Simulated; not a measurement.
Task: a polarisability from point charges of C₂H₂BrF, SMILES FC=CBr, with the program's Python interface. Give the script and its output. Use (for the species named): PBE0, def2-SVPD basis, multiplicity 1.

```xyz
6

F    -0.2719    1.7691    0.1343
C     0.0554    0.6084   -0.3471
C    -0.1399   -0.4937    0.3583
Br    0.4593   -2.1772   -0.1982
H     0.4925    0.6839   -1.3510
H    -0.5532   -0.4544    1.3575
```

`run_field.py`
```python
"""Response of C2H2BrF to a pair of distant point charges."""

import warnings

import dft
import numpy as np

warnings.simplefilter("ignore", dft.DeckWarning)

molecule = (
    dft.Crystal.molecule()
    .atom("F", (-0.2719, 1.7691, 0.1343))
    .atom("C", (0.0554, 0.6084, -0.3471))
    .atom("C", (-0.1399, -0.4937, 0.3583))
    .atom("Br", (0.4593, -2.1772, -0.1982))
    .atom("H", (0.4925, 0.6839, -1.351))
    .atom("H", (-0.5532, -0.4544, 1.3575))
)

job = (
    molecule.calculation()
    .basis(gaussian="def2-SVPD")
    .functional("PBE0")
    .forces()
)
# charges +q and -q at -R and +R make a nearly even field 2 k q / R^2 at the centre
centre = np.mean([site.position_ang for site in molecule.cartesian_sites], axis=0)
field = 2 * 14.399645 * 3.0 / 40.0 ** 2


def dipole(axis, sign):
    arm = 40.0 * np.eye(3)[axis]
    pair = [{"charge": sign * 3.0, "position_ang": (centre - arm).tolist()}, {"charge": -sign * 3.0, "position_ang": (centre + arm).tolist()}]
    deck = job.input().set(dft.key.basis.gaussian.point_charges, pair)
    return np.array(dft.Session.from_dict(deck).plan().execute().report["charge_distribution"]["dipole_moment_e_ang"])


print(f"field {field:.4f} V/A")
alpha = np.array([(dipole(axis, 1) - dipole(axis, -1)) / (2 * field) * 14.399645 for axis in range(3)])
print("polarisability tensor (A^3)")
print(np.array2string(alpha, precision=3, suppress_small=True))
print(f"mean {np.trace(alpha) / 3:.3f} A^3 = {np.trace(alpha) / 3 / 0.14818471:.2f} bohr^3")
```

Running `python run_field.py` prints:
```text
field 0.0540 V/A
polarisability tensor (A^3)
[[ 5.438 -0.542 -0.382]
 [-0.547  9.576 -0.257]
 [-0.383 -0.26   6.059]]
mean 7.024 A^3 = 47.40 bohr^3
```

The geometry is a force-field or estimated start, not a minimum of this method, and the basis set is short of its limit. The field of two point charges is only nearly even. Run time: 32 s on 1 thread of Arm Neoverse V1, on a shared host, peak memory 0.34 GiB.
